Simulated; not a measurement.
# V2O5: a closer look at a trial structure, part 3 of 3

The task, for V2O5: see whether it has a gap, which orbitals make up the states near it and how charge is shared, tighten the relaxation and test it by its phonons.

DFT PBE, scalar-relativistic, plane waves, PAW. The steps go on from the part before.

### Step 4. Changing settings: occupations.method cold, occupations.width 0.05, dr2_threshold 1.0e-05

input.yaml reads:

```yaml
crystal:
  lattice:
    - [-3.1331967221, 3.3079689079, 2.377785026]
    - [3.1331967221, -3.3079689079, 2.377785026]
    - [3.1331967221, 3.3079689079, -2.377785026]
  atoms:
    - { symbol: V, position: [0.566462562, 0.566462562, 0.0] }
    - { symbol: V, position: [0.9114836653, 0.4114836653, 0.5] }
    - { symbol: O, position: [0.781961686, 0.5574617758, 0.7755000898] }
    - { symbol: O, position: [0.566507117, 0.3577581766, 0.2087489403] }
    - { symbol: O, position: [0.1490092363, 0.3577581766, 0.7912510597] }
    - { symbol: O, position: [0.2455148551, 0.7455148551, 0.5] }
    - { symbol: O, position: [0.781961686, 0.0064615962, 0.2244999102] }
basis:
  ecutwfc: 420
kpoints:
  mp_grid: { grid: [8, 8, 8] }
hamiltonian:
  xc: pbe
scf:
  occupations: { method: cold, width: 0.05 }
  convergence: { dr2_threshold: 1.0e-05 }
output:
  forces: true
  eigenvalues: true
  stress: true
```

Launch:

```console
> dft run input.yaml --threads 1 --pin off --max-ram 2560MiB --backend cpu --events-out ev --progress --plain --runs-dir out
```

The log of the run:

```text
Warning: scf.convergence.dr2_threshold = 1e-5 eV is looser than this run's default, which is 1e-7 eV or tighter. The error in the forces grows as the threshold's square root, so leave the key out unless less accurate forces are enough
Warning: output.stress: scf.convergence.dr2_threshold = 1e-5 eV is looser than the 7e-10 eV advised for a printed stress (1e-10 eV for each atom of the cell: 7). What an SCF threshold leaves in a stress goes as its square root, and in the free energy as the threshold itself, and one threshold admits the most on a small cell: of the crystals measured, under no hybrid functional and no lock of the moments, on runs that ended without the residual-converged pass, on stresses that held no estimate of that error, the worst erred by over 100 MPa in a component at 1e-7 eV an atom and by under 5 at 1e-10. Set scf.convergence.dr2_threshold to 7e-10 eV or tighter. The threshold is an SCF's pass mark: one that does not reach it within its budget of iterations ends unconverged, or closes short of it on a stop that the run arms, and scf.convergence.dr2_threshold's page says what that costs each kind of run
Warning: RAYON_NUM_THREADS=1 ignored (pool sized by the plan → 1); use --threads N
Engine: dft, x86_64-unknown-linux-gnu
Pseudopotentials: kind: paw
Pseudopotential: V, paw, valence charge 13, recommended cutoff 420 eV (normal), V.paw
Pseudopotential: O, paw, valence charge 6, recommended cutoff 420 eV (normal), O.paw
Functional definition: PBE
  parameter kappa = 0.804
  parameter beta = 0.06672455060314922
  exchange = pbe_x(kappa = kappa, mu = beta*pi^2/3)
  correlation = pbe_c(beta = beta)
Crystal: 7 atoms, lattice volume = 98.578 Å³
Basis set: ecut = 420 eV, 1907 PW (Γ), exchange–correlation on 72×72×72 points (8 copies of the dense FFT grid, shifted against one another)
Bands: 35, of which v1, the nominal top of the filled ones, is band 28 counted from 1 (27 counted from 0)
Symmetry: 4 space group operations
Space group: Imm2 (ITA 44), of the structure as read, at distance tolerance 4.6e-5 Å
k-points: 95 of 512 (time reversal used)
Non-local potential: V, projectors of the file, l = 0: 3, l = 1: 2, l = 2: 3, l = 3: 1
Non-local potential: O, projectors of the file, l = 0: 2, l = 1: 2, l = 2: 1
PAW form: soft (Blöchl's): semilocal exchange-correlation on the pseudo side does not see the compensation charge
PAW one-centre angular grid: V, 590 points (default); XC on 64 Gauss nodes
PAW one-centre angular grid: O, 110 points (default); XC on 64 Gauss nodes
Initial density: superposition of atomic densities (neutral atoms: chi_scale 0, normalization atom), corrected by the library's trained network
Initial wavefunctions: pseudopotential atomic-orbital guess
Functional: x = pbe(κ = 0.804, μ = 0.2195149727645171), c = pbe(β = 0.06672455060314922)
SCF iter   1: F=—  HF=-8665.806664 eV  |F-HF|=—  |Δ(HF+E_count)|=         —  Δρ=6.56e-3  dr2=3.93e-2  ethr=1.77e-3  ⟨swp⟩=5.1  Hψ=12745  notcnv=0
preconditioner: auto → none  [insulator: Δε(μ)=1.275 eV  Ē_g=9.490 eV  σ=0.050 eV  W_gap=1.00  n_scr=16 (ndim 8)  ℏωp=23.7 eV  f_vac=0.195  D(μ)=0.00/eV (n_scr^D=0)  ε∞_Penn≈7.2]
SCF iter   2: F=—  HF=-8665.838374 eV  |F-HF|=—  |Δ(HF+E_count)|=   3.17e-2  S|Δr|=    0.00e0  Δρ=1.66e-2  dr2=3.23e-1  ethr=7.03e-5  ⟨swp⟩=2.0  Hψ=7113  notcnv=0  defer=109
SCF iter   3: F=—  HF=-8665.804891 eV  |F-HF|=—  |Δ(HF+E_count)|=   3.35e-2  S|Δr|=    0.00e0  Δρ=3.44e-3  dr2=1.36e-2  ethr=7.03e-5  ⟨swp⟩=2.0  Hψ=6242  notcnv=0  defer=109
SCF iter   4: F=—  HF=-8665.804574 eV  |F-HF|=—  |Δ(HF+E_count)|=   3.17e-4  S|Δr|=    0.00e0  Δρ=2.13e-3  dr2=5.92e-3  ethr=2.42e-5  ⟨swp⟩=2.0  Hψ=5196  notcnv=0  defer=14
automatic band count: iteration 4 solves 34 bands in place of 35: the levels show a gap, and the empty bands left out lie too high to hold charge; the band table lists the bands solved (type scf.n_extra_bands for more)
SCF iter   5: F=—  HF=-8665.803921 eV  |F-HF|=—  |Δ(HF+E_count)|=   6.53e-4  S|Δr|=    0.00e0  Δρ=8.83e-4  dr2=7.58e-4  ethr=1.06e-5  ⟨swp⟩=2.0  Hψ=4984  notcnv=0  defer=14
SCF iter   6: F=—  HF=-8665.803850 eV  |F-HF|=—  |Δ(HF+E_count)|=   7.17e-5  S|Δr|=    0.00e0  Δρ=2.41e-4  dr2=1.91e-5  ethr=1.35e-6  ⟨swp⟩=2.1  Hψ=4242  notcnv=0  defer=14
SCF iter   7: F=-8665.803870 eV  HF=-8665.803872 eV  |F-HF|=1.95e-6  |Δ(HF+E_count)|=   2.18e-5  S|Δr|=    0.00e0  Δρ=1.13e-4  dr2=8.24e-6  ethr=1.79e-8  ⟨swp⟩=6.2  Hψ=12559  notcnv=0
SCF 1 converged in 7 iterations: F = -8665.803870 eV  dr2 = 8.24e-6
SCF converged after 7 iterations
Stability not checked: this state was not tested for a lower state beside it, because cold or Methfessel-Paxton smearing, or corrected tetrahedra, fill the levels in a way that the test cannot read (fill_not_monotonic; see scf.lower_state_search)
Free energy (F): -8665.803870 eV
Harris-Foulkes:  -8665.803872 eV  (|F-HF|=1.95e-6)
Internal energy: -8665.803870 eV  (E = F + TS)
E sigma→0 (E₀):  -8665.803870 eV
Fermi energy:    4.146518 eV
Step filling:    the computed levels leave a gap of 1.2520 eV = 25.0 smearing widths at the electron count; against every level under it full and every level over it empty, smearing changes F+E_penalty+E_count by +3.75e-74 meV and its σ→0 estimate by -3.11e-70 meV
--- Per-component energies (eV) ---
  E_band       = -764.748405
  E_kinetic    = 1540.017015
  E_local      = -5635.760214  (includes V_loc(G=0)·N_el)
  E_nonlocal   = 136.761006
  E_hartree    = 2276.072554
  E_xc         = -626.151458
  E_vxc        = -796.130911  (∫ρ·V_xc dr)
  E_paw        = -3007.852812  (= ΣΔE_a)
  E_vpaw       = -561.794095  (= ΣTr[D̂ρ^β])
  E_aug_tail   = 0.012656  (compensation charges beyond the density's cutoff)
  E_ewald      = -3348.902617
  E_smearing   = 0.000000  (= −TS)
  E_closure    = -0.000000  (closes the sum)
  Σ components = -8665.803870   (vs F -8665.803870, Δ=0.00e0)
--- Forces (eV/Å), atoms counted from 1 ---
  atom   1  V     -0.00000000     0.00000000    -0.00152365
  atom   2  V     -0.00000000     0.00000000    -0.00011672
  atom   3  O      0.00126928     0.00000000    -0.00064603
  atom   4  O      0.00000000     0.00005330     0.00027454
  atom   5  O      0.00000000    -0.00005330     0.00027454
  atom   6  O     -0.00000000     0.00000000     0.00104453
  atom   7  O     -0.00126928     0.00000000    -0.00064603
  max |Σ_I F_I| component: 1.34e-3 eV/Å
--- Stress (GPa, compression-positive) ---
        0.005317       0.000000       0.000000
        0.000000      -0.004218       0.000000
        0.000000       0.000000      -0.009178
  P = ⅓ Tr σ = -0.0027 GPa (-0.027 kbar)
--- Band table (eV; the first three rows and the last of 95) ---
  k-point 0: bands = ["-60.9933", "-60.6422", "-35.0040", "-34.8571", "-34.8045", "-34.6186", "-34.5451", "-34.5370", "-13.8466", "-12.9264", "-12.8498", "-12.7455", "-12.7369", "-1.0652", "-0.7101", "-0.6366", "-0.4413", "-0.0857", "0.3680", "0.6884", "0.7850", "0.8544", "1.1488", "1.7414", "1.8825", "2.4514", "2.8363", "3.4853", "4.7373", "6.2631", "6.4899", "7.0340", "7.1188", "7.4302"]
  k-point 1: bands = ["-60.9933", "-60.6423", "-35.0040", "-34.8570", "-34.8036", "-34.6181", "-34.5463", "-34.5374", "-13.8119", "-12.9502", "-12.8475", "-12.7670", "-12.7323", "-1.1028", "-0.7699", "-0.6224", "-0.3942", "-0.0713", "0.2777", "0.7455", "0.8664", "0.9359", "1.2076", "1.6551", "1.8670", "2.3981", "2.8021", "3.4459", "4.8388", "6.2226", "6.4232", "7.1264", "7.2338", "7.3723"]
  k-point 2: bands = ["-60.9933", "-60.6423", "-35.0042", "-34.8566", "-34.8016", "-34.6170", "-34.5493", "-34.5381", "-13.7135", "-13.0303", "-12.8478", "-12.7931", "-12.7329", "-1.1903", "-0.8769", "-0.5403", "-0.3301", "-0.0752", "0.2058", "0.8227", "0.9273", "1.2183", "1.3262", "1.3606", "1.9391", "2.2924", "2.7316", "3.3088", "5.0777", "6.1850", "6.3325", "7.1373", "7.2512", "7.4912"]
  k-point 94: bands = ["-60.9932", "-60.6423", "-35.0041", "-34.8583", "-34.8063", "-34.6187", "-34.5438", "-34.5363", "-13.4295", "-13.2182", "-12.9463", "-12.7763", "-12.7532", "-1.1063", "-0.6787", "-0.6768", "-0.5964", "0.0963", "0.4863", "0.5051", "0.8736", "0.8752", "1.2194", "1.5513", "1.9901", "2.4463", "2.8073", "2.8758", "5.9077", "5.9491", "6.2982", "7.0274", "7.2840", "7.4289"]
```

It took 7.7 s on 1 thread of AMD EPYC 9R45 (Zen 5), shared host; peak memory 0.63 GiB.

| run | ending | energy change | pressure (GPa) | gap (eV) | force (eV/Å) | cycles | time |
| --- | --- | --- | --- | --- | --- | --- | --- |
| step 3 | converged | 0 | 0.0 | 1.25 | 0.00 | 90 | 1.7 min |
| variant | converged | 0.0 meV/atom (σ→0) | 0.0 | 1.25 | 0.00 | 7 | 7.7 s |

Changing the smearing and convergence setting hardly moves the energy: 0.0 meV/atom.

### Step 5. Phonons on a q mesh

input.yaml reads:

```yaml
crystal:
  lattice:
    - [-3.1331967221, 3.3079689079, 2.377785026]
    - [3.1331967221, -3.3079689079, 2.377785026]
    - [3.1331967221, 3.3079689079, -2.377785026]
  atoms:
    - { symbol: V, position: [0.566462562, 0.566462562, 0.0] }
    - { symbol: V, position: [0.9114836653, 0.4114836653, 0.5] }
    - { symbol: O, position: [0.781961686, 0.5574617758, 0.7755000898] }
    - { symbol: O, position: [0.566507117, 0.3577581766, 0.2087489403] }
    - { symbol: O, position: [0.1490092363, 0.3577581766, 0.7912510597] }
    - { symbol: O, position: [0.2455148551, 0.7455148551, 0.5] }
    - { symbol: O, position: [0.781961686, 0.0064615962, 0.2244999102] }
basis:
  ecutwfc: 420
kpoints:
  mp_grid: { grid: [8, 8, 8] }
hamiltonian:
  xc: pbe
scf:
  occupations: { method: fixed }
output:
  eigenvalues: true
phonons:
  method: dfpt
  dielectric: true
  rigid_motions: translations
  eigenvectors: true
  qmesh: [2, 2, 2]
  temperatures: { t_max: 1000, t_step: 100 }
  qpath:
    path:
      - [[0.0, 0.0, 0.0], [0.5, -0.5, 0.5], [0.47428101, -0.47428101, 0.52571899]]
      - [[-0.47428101, 0.47428101, 0.47428101], [0.0, 0.0, 0.0], [0.3791702, 0.3791702, -0.3791702]]
      - [[0.6208298, -0.3791702, 0.3791702], [0.5, -0.5, 0.5]]
      - [[0.0, 0.0, 0.0], [0.0, 0.5, 0.0], [0.25, 0.25, 0.25], [0.5, 0.0, 0.0], [0.0, 0.0, 0.0], [0.0, 0.0, 0.5], [0.25, 0.25, 0.25]]
    npoints: 8
```

Launch:

```console
> dft run input.yaml --threads 1 --pin off --max-ram 2560MiB --backend cpu --events-out ev --progress --plain --runs-dir out
```

The log of the run:

```text
Warning: phonons: the dynamical matrix that this run interpolates holds no multipole term above the dipole-dipole one, and a site of this crystal is no centre of inversion, so its interpolated transverse optical and acoustic branches and sound speeds can stay off near Gamma, and the density of states and the thermodynamics with them. What a run solves at a wave vector of phonons.qpoints, Gamma apart, where the deck admits one, is free of this, and under fd what a larger phonons.supercell samples
Warning: RAYON_NUM_THREADS=1 ignored (pool sized by the plan → 1); use --threads N
[... 9 set-up lines as earlier in the session ...]
Crystal: 7 atoms, lattice volume = 98.578 Å³
Basis set: ecut = 420 eV, 1907 PW (Γ), exchange–correlation on 72×72×72 points (8 copies of the dense FFT grid, shifted against one another)
Bands: 35, of which v1, the nominal top of the filled ones, is band 28 counted from 1 (27 counted from 0)
[... 1 set-up line as earlier in the session ...]
k-points: 260 of 512 (irreducible under 1 space group operation, time reversal used)
[... 8 set-up lines as earlier in the session ...]
SCF iter   1: F=—  HF=-8665.806644 eV  |F-HF|=—  |Δ(HF+E_count)|=         —  Δρ=6.55e-3  dr2=3.92e-2  ethr=1.77e-3  ⟨swp⟩=3.5  Hψ=30415  notcnv=0  defer=442
preconditioner: auto → none  [insulator: Δε(μ)=1.275 eV  Ē_g=9.492 eV  n_scr=16 (ndim 8)  ℏωp=23.7 eV  f_vac=0.195  ε∞_Penn≈7.2]
SCF iter   2: F=—  HF=-8665.838182 eV  |F-HF|=—  |Δ(HF+E_count)|=   3.15e-2  Δρ=1.65e-2  dr2=3.21e-1  ethr=7.01e-5  ⟨swp⟩=2.9  Hψ=18958  notcnv=0  defer=1264
SCF iter   3: F=—  HF=-8665.804906 eV  |F-HF|=—  |Δ(HF+E_count)|=   3.33e-2  Δρ=3.45e-3  dr2=1.37e-2  ethr=7.01e-5  ⟨swp⟩=3.0  Hψ=16640  notcnv=0  defer=1299
SCF iter   4: F=—  HF=-8665.804576 eV  |F-HF|=—  |Δ(HF+E_count)|=   3.30e-4  Δρ=2.13e-3  dr2=5.89e-3  ethr=2.44e-5  ⟨swp⟩=2.6  Hψ=13414  notcnv=0  defer=1300
SCF iter   5: F=—  HF=-8665.803923 eV  |F-HF|=—  |Δ(HF+E_count)|=   6.53e-4  Δρ=8.80e-4  dr2=7.51e-4  ethr=1.05e-5  ⟨swp⟩=2.1  Hψ=13014  notcnv=0  defer=1300
SCF iter   6: F=—  HF=-8665.803854 eV  |F-HF|=—  |Δ(HF+E_count)|=   6.94e-5  Δρ=2.41e-4  dr2=1.91e-5  ethr=1.34e-6  ⟨swp⟩=2.1  Hψ=12685  notcnv=0  defer=1281
SCF iter   7: F=—  HF=-8665.803871 eV  |F-HF|=—  |Δ(HF+E_count)|=   1.76e-5  Δρ=1.12e-4  dr2=7.87e-6  ethr=3.42e-8  ⟨swp⟩=2.0  Hψ=15533  notcnv=0  defer=304
SCF iter   8: F=—  HF=-8665.803874 eV  |F-HF|=—  |Δ(HF+E_count)|=   2.72e-6  Δρ=4.35e-5  dr2=9.19e-7  ethr=1.40e-8  ⟨swp⟩=2.0  Hψ=12694  notcnv=0  defer=304
SCF iter   9: F=—  HF=-8665.803875 eV  |F-HF|=—  |Δ(HF+E_count)|=   7.38e-7  Δρ=1.15e-5  dr2=8.14e-8  ethr=1.64e-9  ⟨swp⟩=2.0  Hψ=12766  notcnv=0  defer=304
SCF iter  10: F=—  HF=-8665.803875 eV  |F-HF|=—  |Δ(HF+E_count)|=   3.29e-8  Δρ=2.87e-6  dr2=4.16e-9  ethr=1.45e-10  ⟨swp⟩=2.1  Hψ=12358  notcnv=0  defer=304
SCF iter  11: F=—  HF=-8665.803875 eV  |F-HF|=—  |Δ(HF+E_count)|=   6.54e-9  Δρ=1.28e-6  dr2=1.80e-9  ethr=7.43e-12  ⟨swp⟩=2.0  Hψ=13033  notcnv=0  defer=304
SCF iter  12: F=-8665.803875 eV  HF=-8665.803875 eV  |F-HF|=2.55e-11  |Δ(HF+E_count)|=  1.55e-10  Δρ=1.88e-7  dr2=2.63e-11  ethr=1.00e-12  ⟨swp⟩=10.8  Hψ=49252  notcnv=0
SCF 1 converged in 12 iterations: F = -8665.803875 eV  dr2 = 2.63e-11
NSCF: frozen V_eff on 4 k-points
DFPT response loops at Γ: preconditioner auto → none (the input reference at scf.mixing.eps_inf says where Resta's filter doesn't serve); β = 0.50; Broyden in place of MSR1
the response loops of the zone centre start from zero, take more passes and end by a threshold: the memory limit or budget leaves too little room for the subspace of the ground state's own states beside the solves, or none could be made (phonons.method)
── the response to a field inside a basis, on 8×8×8 k-points: an SCF that follows is theirs, and a resumed run solves both again ──
Bands: 29, of which v1, the nominal top of the filled ones, is band 28 counted from 1 (27 counted from 0)
k-points: 94 of 512 (time reversal used)
[... 1 set-up line as earlier in the session ...]
Initial wavefunctions: pseudopotential atomic-orbital guess (no wavefunctions were taken with the density)
Eigensolver: Dense (94 Hₖ)
SCF iter   1: F=—  HF=-8665.768811 eV  |F-HF|=—  |Δ(HF+E_count)|=         —  Δρ=3.75e-4  dr2=2.80e-5  ethr=1.00e-1
preconditioner: auto → none  [insulator: Δε(μ)=1.320 eV  Ē_g=8.034 eV  n_scr=16 (ndim 8)  ℏωp=23.7 eV  f_vac=0.196  ε∞_Penn≈9.7]
SCF iter   2: F=—  HF=-8665.768827 eV  |F-HF|=—  |Δ(HF+E_count)|=   1.60e-5  Δρ=2.85e-4  dr2=7.71e-5  ethr=5.00e-8
SCF iter   3: F=—  HF=-8665.768858 eV  |F-HF|=—  |Δ(HF+E_count)|=   3.02e-5  Δρ=5.19e-4  dr2=2.77e-4  ethr=5.00e-8  recentre
SCF iter   4: F=—  HF=-8665.768825 eV  |F-HF|=—  |Δ(HF+E_count)|=   3.30e-5  Δρ=5.69e-5  dr2=2.17e-6  ethr=5.00e-8
SCF iter   5: F=—  HF=-8665.768825 eV  |F-HF|=—  |Δ(HF+E_count)|=   4.66e-7  Δρ=3.63e-5  dr2=1.61e-6  ethr=3.88e-9
SCF iter   6: F=-8665.768825 eV  HF=-8665.768825 eV  |F-HF|=2.23e-8  |Δ(HF+E_count)|=   1.27e-7  Δρ=1.12e-5  dr2=7.50e-8  ethr=2.87e-9
SCF 1 converged in 6 iterations: F = -8665.768825 eV  dr2 = 7.50e-8
DFPT response loops at Γ: mixed as the last ones told, above
NSCF: frozen V_eff on 95 k-points
NSCF: frozen V_eff on 520 k-points
DFPT response loops at q = (0, 0, -0.5) (fractional): mixed as the last ones told, above
phonons.qmesh, q = [0.0000, 0.0000, -0.5000]: its response loops start from zero, take more passes and end by a threshold: the memory limit or budget leaves too little room for the subspace of the ground state's own states beside the solves, or none could be made (phonons.method)
NSCF: frozen V_eff on 520 k-points
DFPT response loops at q = (0, -0.5, 0) (fractional): mixed as the last ones told, above
phonons.qmesh, q = [0.0000, -0.5000, 0.0000]: its response loops start from zero, take more passes and end by a threshold: the memory limit or budget leaves too little room for the subspace of the ground state's own states beside the solves, or none could be made (phonons.method)
```

Run time: 37 min. Hardware: 1 thread of AMD EPYC 9R45 (Zen 5), shared host.

It was stopped at the time limit.

### Step 6. Linear response at Γ

input.yaml, as its differences from that of step 5:

```diff
@@ -28,10 +28 @@
   eigenvectors: true
-  qmesh: [2, 2, 2]
-  temperatures: { t_max: 1000, t_step: 100 }
-  qpath:
-    path:
-      - [[0.0, 0.0, 0.0], [0.5, -0.5, 0.5], [0.47428101, -0.47428101, 0.52571899]]
-      - [[-0.47428101, 0.47428101, 0.47428101], [0.0, 0.0, 0.0], [0.3791702, 0.3791702, -0.3791702]]
-      - [[0.6208298, -0.3791702, 0.3791702], [0.5, -0.5, 0.5]]
-      - [[0.0, 0.0, 0.0], [0.0, 0.5, 0.0], [0.25, 0.25, 0.25], [0.5, 0.0, 0.0], [0.0, 0.0, 0.0], [0.0, 0.0, 0.5], [0.25, 0.25, 0.25]]
-    npoints: 8
```

Launch:

```console
> dft run input.yaml --threads 1 --pin off --max-ram 2560MiB --backend cpu --events-out ev --progress --plain --runs-dir out
```

The log of the run:

```text
Warning: RAYON_NUM_THREADS=1 ignored (pool sized by the plan → 1); use --threads N
[... 9 set-up lines as earlier in the session ...]
Crystal: 7 atoms, lattice volume = 98.578 Å³
Basis set: ecut = 420 eV, 1907 PW (Γ), exchange–correlation on 72×72×72 points (8 copies of the dense FFT grid, shifted against one another)
Bands: 35, of which v1, the nominal top of the filled ones, is band 28 counted from 1 (27 counted from 0)
[... 1 set-up line as earlier in the session ...]
k-points: 260 of 512 (irreducible under 1 space group operation, time reversal used)
[... 8 set-up lines as earlier in the session ...]
SCF iter   1: F=—  HF=-8665.806644 eV  |F-HF|=—  |Δ(HF+E_count)|=         —  Δρ=6.55e-3  dr2=3.92e-2  ethr=1.77e-3  ⟨swp⟩=3.5  Hψ=30415  notcnv=0  defer=442
preconditioner: auto → none  [insulator: Δε(μ)=1.275 eV  Ē_g=9.492 eV  n_scr=16 (ndim 8)  ℏωp=23.7 eV  f_vac=0.195  ε∞_Penn≈7.2]
SCF iter   2: F=—  HF=-8665.838182 eV  |F-HF|=—  |Δ(HF+E_count)|=   3.15e-2  Δρ=1.65e-2  dr2=3.21e-1  ethr=7.01e-5  ⟨swp⟩=2.9  Hψ=18958  notcnv=0  defer=1264
SCF iter   3: F=—  HF=-8665.804906 eV  |F-HF|=—  |Δ(HF+E_count)|=   3.33e-2  Δρ=3.45e-3  dr2=1.37e-2  ethr=7.01e-5  ⟨swp⟩=3.0  Hψ=16640  notcnv=0  defer=1299
SCF iter   4: F=—  HF=-8665.804576 eV  |F-HF|=—  |Δ(HF+E_count)|=   3.30e-4  Δρ=2.13e-3  dr2=5.89e-3  ethr=2.44e-5  ⟨swp⟩=2.6  Hψ=13414  notcnv=0  defer=1300
SCF iter   5: F=—  HF=-8665.803923 eV  |F-HF|=—  |Δ(HF+E_count)|=   6.53e-4  Δρ=8.80e-4  dr2=7.51e-4  ethr=1.05e-5  ⟨swp⟩=2.1  Hψ=13014  notcnv=0  defer=1300
SCF iter   6: F=—  HF=-8665.803854 eV  |F-HF|=—  |Δ(HF+E_count)|=   6.94e-5  Δρ=2.41e-4  dr2=1.91e-5  ethr=1.34e-6  ⟨swp⟩=2.1  Hψ=12685  notcnv=0  defer=1281
SCF iter   7: F=—  HF=-8665.803871 eV  |F-HF|=—  |Δ(HF+E_count)|=   1.76e-5  Δρ=1.12e-4  dr2=7.87e-6  ethr=3.42e-8  ⟨swp⟩=2.0  Hψ=15533  notcnv=0  defer=304
SCF iter   8: F=—  HF=-8665.803874 eV  |F-HF|=—  |Δ(HF+E_count)|=   2.72e-6  Δρ=4.35e-5  dr2=9.19e-7  ethr=1.40e-8  ⟨swp⟩=2.0  Hψ=12694  notcnv=0  defer=304
SCF iter   9: F=—  HF=-8665.803875 eV  |F-HF|=—  |Δ(HF+E_count)|=   7.38e-7  Δρ=1.15e-5  dr2=8.14e-8  ethr=1.64e-9  ⟨swp⟩=2.0  Hψ=12766  notcnv=0  defer=304
SCF iter  10: F=—  HF=-8665.803875 eV  |F-HF|=—  |Δ(HF+E_count)|=   3.29e-8  Δρ=2.87e-6  dr2=4.16e-9  ethr=1.45e-10  ⟨swp⟩=2.1  Hψ=12358  notcnv=0  defer=304
SCF iter  11: F=—  HF=-8665.803875 eV  |F-HF|=—  |Δ(HF+E_count)|=   6.54e-9  Δρ=1.28e-6  dr2=1.80e-9  ethr=7.43e-12  ⟨swp⟩=2.0  Hψ=13033  notcnv=0  defer=304
SCF iter  12: F=-8665.803875 eV  HF=-8665.803875 eV  |F-HF|=2.55e-11  |Δ(HF+E_count)|=  1.55e-10  Δρ=1.88e-7  dr2=2.63e-11  ethr=1.00e-12  ⟨swp⟩=10.8  Hψ=49252  notcnv=0
SCF 1 converged in 12 iterations: F = -8665.803875 eV  dr2 = 2.63e-11
NSCF: frozen V_eff on 4 k-points
DFPT response loops at Γ: preconditioner auto → none (the input reference at scf.mixing.eps_inf says where Resta's filter doesn't serve); β = 0.50; Broyden in place of MSR1
the response loops of the zone centre start from zero, take more passes and end by a threshold: the memory limit or budget leaves too little room for the subspace of the ground state's own states beside the solves, or none could be made (phonons.method)
```

Run time: 12 min. Hardware: 1 thread of AMD EPYC 9R45 (Zen 5), shared host.

It was stopped at the time limit.

### Step 7. What came out

The summary covers parts 1 to 3.

| quantity | value |
| --- | --- |
| gap | 1.26 eV, direct on the path |
| Bader charges | V +2.22 to +2.24, O -0.95 to -0.70 e |

In words: The gap is 1.26 eV, with the valence top at Γ and the conduction bottom at Γ on the path. Of the projected weight, the top eV of the valence band is O 2p (96 %), and the lowest eV of the conduction band V 3d (80 %). By Bader's charges (2.2 e at most) the bonding is polar.
